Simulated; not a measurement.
# Ti3W2C5: the cost of one run

Computed with an electronic-structure code (DFT PBE, scalar-relativistic, plane waves, PAW, unless a step's input says otherwise).

2 further runs of the same task are left out: 1 that didn't finish, 1 set aside as unsound or not needed.

**1. Starting point**

The structure is hexagonal, space group P-6m2 (No. 187). The conventional cell has a = 3.224 Å, b = 3.224 Å, c = 15.722 Å, α = 90.00°, β = 90.00°, γ = 120.00°. Around Ti (site symmetry -6m2) lie 6 C at 2.44 Å. Ti (site symmetry 3m) has 6 C at 2.44 Å as nearest neighbours. W (site symmetry 3m) is surrounded by 6 C at 2.44 Å. Around C (site symmetry 3m) lie 6 Ti at 2.44 Å. Around C (site symmetry 3m) lie 3 Ti at 2.44 Å and 3 W at 2.44 Å. C (site symmetry -6m2) is surrounded by 6 W at 2.44 Å.

Structure file:

```cif
data_structure
_symmetry_space_group_name_H-M 'P 1'
_symmetry_Int_Tables_number 1
_cell_length_a 3.2240
_cell_length_b 3.2240
_cell_length_c 15.7224
_cell_angle_alpha 90.000
_cell_angle_beta 90.000
_cell_angle_gamma 120.000
_cell_volume 141.52
loop_
_atom_site_label
_atom_site_type_symbol
_atom_site_fract_x
_atom_site_fract_y
_atom_site_fract_z
_atom_site_occupancy
Ti1 Ti 0.00000 0.00000 0.00000 1
Ti2 Ti 0.00000 0.00000 0.20000 1
Ti3 Ti 0.00000 0.00000 0.80000 1
W1 W 0.00000 0.00000 0.40000 1
W2 W 0.00000 0.00000 0.60000 1
C1 C 0.66667 0.33333 0.10000 1
C2 C 0.66667 0.33333 0.30000 1
C3 C 0.66667 0.33333 0.50000 1
C4 C 0.66667 0.33333 0.70000 1
C5 C 0.66667 0.33333 0.90000 1
```

The start is an ordering of an alloy on its end members' structure types: elements ordered on the sites of the WC type, W/Ti on W (P-6m2, No. 187).

**2. Probe: one point on a coarse mesh**

Input file input.yaml:

```yaml
crystal:
  lattice:
    - [3.22395848, 0.0, 0.0]
    - [-1.61197924, 2.79202995, 0.0]
    - [0.0, 0.0, 15.72241693]
  atoms:
    - { symbol: Ti, position: [0.0, 0.0, 0.0] }
    - { symbol: Ti, position: [0.0, 0.0, 0.2] }
    - { symbol: Ti, position: [0.0, 0.0, 0.8] }
    - { symbol: W, position: [0.0, 0.0, 0.4] }
    - { symbol: W, position: [0.0, 0.0, 0.6] }
    - { symbol: C, position: [0.66666667, 0.33333333, 0.1] }
    - { symbol: C, position: [0.66666667, 0.33333333, 0.3] }
    - { symbol: C, position: [0.66666667, 0.33333333, 0.5] }
    - { symbol: C, position: [0.66666667, 0.33333333, 0.7] }
    - { symbol: C, position: [0.66666667, 0.33333333, 0.9] }
basis:
  ecutwfc: 420
kpoints:
  mp_grid: { grid: [6, 6, 1] }
hamiltonian:
  xc: pbe
scf:
  occupations: { method: gaussian, width: 0.1 }
  lower_state_search: "off"
output:
  forces: true
  stress: true
  eigenvalues: true
```

On the command line:

```bash
> dft run input.yaml --threads 1 --pin off --max-ram 2560MiB --backend cpu --events-out ev --progress --plain --runs-dir out
```

What time and memory should one allow on 1 thread of Intel Xeon at 2.50GHz (Skylake/Cascade Lake), shared host?

About 10 s, with a peak of 0.4 GiB.
